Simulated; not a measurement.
# CaPb: how the settings move a single-point run

Question: which choices in the input matter for CaPb?

Method: reference: DFT, PBE, norm-conserving pseudopotentials, the program's default files, scalar-relativistic.

## 1. The system as given

The structure is tetragonal, space group P4/mmm (No. 123). Conventional cell: a = 3.592 Å, b = 3.592 Å, c = 4.561 Å, α = 90.00°, β = 90.00°, γ = 90.00°. Ca (site symmetry 4/mmm) has 8 Pb at 3.41 Å and 4 Ca at 3.59 Å as nearest neighbours. Pb (site symmetry 4/mmm) is surrounded by 8 Ca at 3.41 Å and 4 Pb at 3.59 Å.

As a file:

```
CELL_PARAMETERS angstrom
3.59236 0.00000 0.00000
0.00000 3.59236 0.00000
0.00000 0.00000 4.56148
ATOMIC_POSITIONS crystal
Ca 0.00000 0.00000 0.00000
Pb 0.50000 0.50000 0.50000
```

## 2. Reference

input.yaml

```yaml
crystal:
  lattice:
    - [3.5923562234, 0.0, 0.0]
    - [0.0, 3.5923562234, 0.0]
    - [0.0, 0.0, 4.5614847936]
  atoms:
    - { symbol: Ca, position: [0.0, 0.0, 0.0] }
    - { symbol: Pb, position: [0.5, 0.5, 0.5] }
kpoints:
  mp_grid: { grid: [10, 10, 8] }
scf:
  occupations: { method: fermi_dirac, width: 0.05 }
hamiltonian:
  xc: pbe
  pseudopotentials: { kind: nc }
output:
  forces: true
  stress: true
  eigenvalues: true
  populations: true
```

Command:

```bash
$ dft run input.yaml --threads 1 --pin off --max-ram 2048MiB --backend cpu --events-out ev --progress --plain --runs-dir out
```

Excerpt of the output:

```text
[...]
Basis set: ecut = 925.187132 eV, 3719 PW (Γ), exchange–correlation on 72×72×96 points (8 copies of the dense FFT grid, shifted against one another)
[...]
k-points: 105 of 800
[...]
SCF iter   1: F=—  HF=-3311.240651 eV  |F-HF|=—  |Δ(HF+E_count)|=         —  Δρ=7.20e-2  dr2=7.61e0  ethr=3.10e-3  ⟨swp⟩=21.2  Hψ=23015  notcnv=0
preconditioner: auto → Kerker (q_TF=auto, 2.349 Å⁻¹)  [metal: Δε(μ)=0.024 eV  Ē_g=10.942 eV  σ=0.050 eV  W_gap=0.12  n_scr=14 (ndim 8)  ℏωp=19.4 eV  f_vac=0.000  D(μ)=2.28/eV (n_scr^D=18)]
SCF iter   2: F=—  HF=-3309.566407 eV  |F-HF|=—  |Δ(HF+E_count)|=    1.67e0  Δρ=2.81e-2  dr2=1.31e0  ethr=3.10e-3  ⟨swp⟩=6.8  Hψ=6629  notcnv=0
[...]
SCF iter   7: F=—  HF=-3309.145433 eV  |F-HF|=—  |Δ(HF+E_count)|=   3.63e-6  Δρ=3.09e-5  dr2=1.26e-6  ethr=8.41e-8  ⟨swp⟩=4.3  Hψ=4063  notcnv=0
SCF iter   8: F=-3309.145433 eV  HF=-3309.145433 eV  |F-HF|=9.22e-9  |Δ(HF+E_count)|=   2.55e-7  Δρ=9.39e-6  dr2=7.13e-8  ethr=4.17e-10  ⟨swp⟩=17.0  Hψ=16499  notcnv=0
[...]
SCF converged after 8 iterations
Free energy (F): -3309.145433 eV
[...]
E sigma→0 (E₀):  -3309.141692 eV
[...]
Fermi energy:    9.724762 eV
[...]
  P = ⅓ Tr σ = 1.2143 GPa (12.143 kbar)
[...]
```

It took 34 s on 1 thread of Arm Neoverse V1, shared host; peak memory 0.46 GiB.

## 3. Changed: preconditioner ldos, ecutwfc 400 eV

input.yaml, as its differences from that of step 2:

```diff
@@ -12,2 +12,3 @@
   occupations: { method: fermi_dirac, width: 0.05 }
+  mixing: { preconditioner: ldos }
 hamiltonian:
@@ -20 +21,3 @@
   populations: true
+basis:
+  ecutwfc: "400 eV"
```

Command:

```bash
$ dft run input.yaml --threads 1 --pin off --max-ram 2048MiB --backend cpu --events-out ev --progress --plain --runs-dir out
```

Log, cut to the lines that bear on the results:

```text
Warning: basis.ecutwfc = 400 eV is below the records' recommended 925.187132 eV, and the density's cutoff is lower with it unless basis.ecutrho_ratio is high enough to keep the records' density cutoff: compare with a run at a higher cutoff
[...]
Pseudopotentials: kind: nc
Pseudopotential: Ca, nc, valence charge 10, recommended cutoff 925.187132 eV (normal), Ca.nc.paw (PseudoDojo's, or run here from an input of PseudoDojo's: the run reads no file of this project's for it)
Pseudopotential: Pb, nc, valence charge 14, recommended cutoff 850 eV (normal), Pb.nc.paw
Functional definition: PBE
[...]
Crystal: 2 atoms, lattice volume = 58.866 Å³
Basis set: ecut = 400 eV, 1035 PW (Γ), exchange–correlation on 48×48×60 points (8 copies of the dense FFT grid, shifted against one another)
Bands: 16, of which v1, the nominal top of the filled ones, is band 12 counted from 1 (11 counted from 0)
Symmetry: 16 space group operations
Space group: P4/mmm (ITA 123), of the structure as read, at distance tolerance 3.9e-5 Å
k-points: 105 of 800
[...]
SCF iter   1: F=—  HF=-3303.148643 eV  |F-HF|=—  |Δ(HF+E_count)|=         —  Δρ=8.62e-2  dr2=6.85e0  ethr=3.10e-3  ⟨swp⟩=19.6  Hψ=21246  notcnv=0
[...]
SCF iter   7: F=-3300.883302 eV  HF=-3300.883302 eV  |F-HF|=1.17e-9  |Δ(HF+E_count)|=   6.19e-8  Δρ=2.37e-6  dr2=3.19e-9  ethr=4.17e-10  ⟨swp⟩=16.3  Hψ=16323  notcnv=0
[...]
SCF converged after 7 iterations
Free energy (F): -3300.883302 eV
[...]
E sigma→0 (E₀):  -3300.879771 eV
Entropy (-TS):   -0.007062 eV (-3.531 meV/atom)
Fermi energy:    9.811374 eV
[...]
--- Forces (eV/Å), atoms counted from 1 ---
  atom   1  Ca    -0.00000000    -0.00000000     0.00000000
  atom   2  Pb     0.00000000     0.00000000     0.00000000
[...]
--- Stress (GPa, compression-positive) ---
        2.002524       0.000000       0.000000
        0.000000       2.002524       0.000000
        0.000000       0.000000       1.380321
  P = ⅓ Tr σ = 1.7951 GPa (17.951 kbar)
--- Band table (eV; the first three rows and the last of 105) ---
  k-point 0: bands = ["-31.4066", "-13.0960", "-13.0547", "-13.0547", "-6.7893", "-6.6500", "-6.5786", "-6.5786", "-6.5410", "-0.1494", "9.3240", "10.0417", "11.2843", "13.0517", "13.0517", "13.7738"]
[...]
--- Löwdin populations: 2 sites ---
  site symbol       q [e]
     0     Ca      8.4201
     1     Pb     15.2782
  spilling = 0.012571 (of n_electrons = 24.000000)
```

It took 8.6 s on 1 thread of Arm Neoverse V1, shared host; peak memory 0.3 GiB.

Changing the mixing and cutoff moves the energy by +4.13 eV/atom, and the pressure goes from 1.2 to 1.8 GPa. The lower cutoff gives the higher energy: the smaller basis describes the state less well. The log warns that the cutoff is under what these potentials recommend, so the shift is basis error. Cost: 7 SCF cycles against 8, 8.6 s against 34 s.

## 4. Variant: mp_grid.grid [12, 12, 10]

input.yaml, as its differences from that of step 2:

```diff
@@ -9,3 +9,3 @@
 kpoints:
-  mp_grid: { grid: [10, 10, 8] }
+  mp_grid: { grid: [12, 12, 10] }
 scf:
```

Command:

```bash
$ dft run input.yaml --threads 1 --pin off --max-ram 2048MiB --backend cpu --events-out ev --progress --plain --runs-dir out
```

Log, cut to the lines that bear on the results:

```text
[...]
Pseudopotentials: kind: nc
Pseudopotential: Ca, nc, valence charge 10, recommended cutoff 925.187132 eV (normal), Ca.nc.paw (PseudoDojo's, or run here from an input of PseudoDojo's: the run reads no file of this project's for it)
Pseudopotential: Pb, nc, valence charge 14, recommended cutoff 850 eV (normal), Pb.nc.paw
Functional definition: PBE
[...]
Crystal: 2 atoms, lattice volume = 58.866 Å³
Basis set: ecut = 925.187132 eV, 3719 PW (Γ), exchange–correlation on 72×72×96 points (8 copies of the dense FFT grid, shifted against one another)
Bands: 16, of which v1, the nominal top of the filled ones, is band 12 counted from 1 (11 counted from 0)
Symmetry: 16 space group operations
Space group: P4/mmm (ITA 123), of the structure as read, at distance tolerance 3.9e-5 Å
k-points: 168 of 1440
[...]
SCF converged after 8 iterations
Free energy (F): -3309.156974 eV
[...]
E sigma→0 (E₀):  -3309.154035 eV
Entropy (-TS):   -0.005878 eV (-2.939 meV/atom)
Fermi energy:    9.808265 eV
[...]
--- Forces (eV/Å), atoms counted from 1 ---
  atom   1  Ca    -0.00000000     0.00000000     0.00000000
  atom   2  Pb     0.00000000     0.00000000     0.00000000
[...]
--- Stress (GPa, compression-positive) ---
        0.731748       0.000000       0.000000
        0.000000       0.731748       0.000000
        0.000000       0.000000       1.718989
  P = ⅓ Tr σ = 1.0608 GPa (10.608 kbar)
--- Band table (eV; the first three rows and the last of 168) ---
  k-point 0: bands = ["-31.7777", "-12.7707", "-12.7237", "-12.7237", "-6.9439", "-6.7829", "-6.7353", "-6.7220", "-6.7220", "-0.1555", "9.2992", "9.8948", "10.9788", "13.0092", "13.0092", "13.5453"]
[...]
--- Löwdin populations: 2 sites ---
  site symbol       q [e]
     0     Ca      8.4247
     1     Pb     15.2435
  spilling = 0.013825 (of n_electrons = 24.000000)
```

Run time: 53 s. Hardware: 1 thread of Arm Neoverse V1, shared host; peak memory 0.56 GiB.

Changing the k-point mesh moves the energy by -5.8 meV/atom. The energy is not variational in the mesh, so the sign tells nothing. Cost: 53 s against 34 s.

## 5. All runs together

| run | ending | energy change | pressure (GPa) | gap (eV) | force (eV/Å) | cycles | time |
| --- | --- | --- | --- | --- | --- | --- | --- |
| reference | converged | 0 | 1.2 | 0.00 | 0.00 | 8 | 34 s |
| 1: preconditioner ldos, ecutwfc 400 eV | converged | +4.13 eV/atom | 1.8 | 0.00 | 0.00 | 7 | 8.6 s |
| 2: mp_grid.grid [12, 12, 10] | converged | -5.8 meV/atom | 1.1 | 0.00 | 0.00 | 8 | 53 s |

Residual by cycle in the longest SCF loop of each run; runs are numbered as in the table. The quantity is the density residual dr2, in eV.

```csv
cycle,reference,run 1,run 2
1,7.61,6.85,7.56
2,1.31,0.243,1.31
3,0.102,0.0058,0.114
4,0.00215,2.5e-4,0.00259
5,2.4e-4,1.6e-5,2.7e-4
6,2.0e-5,3.3e-7,2.2e-5
7,1.3e-6,3.2e-9,1.4e-6
8,7.1e-8,-,7.6e-8
```

Of the converged runs whose energies compare with the reference's, «preconditioner ldos, ecutwfc 400 eV» moves the energy most (+4.13 eV/atom) and «mp_grid.grid [12, 12, 10]» least (-5.8 meV/atom). Run 1 ran under the cutoff that the potentials recommend, as the log warns, so basis error is mixed into its values. Of the variants the dearest is «mp_grid.grid [12, 12, 10]» (53 s), the cheapest «preconditioner ldos, ecutwfc 400 eV» (8.6 s), on a shared host.
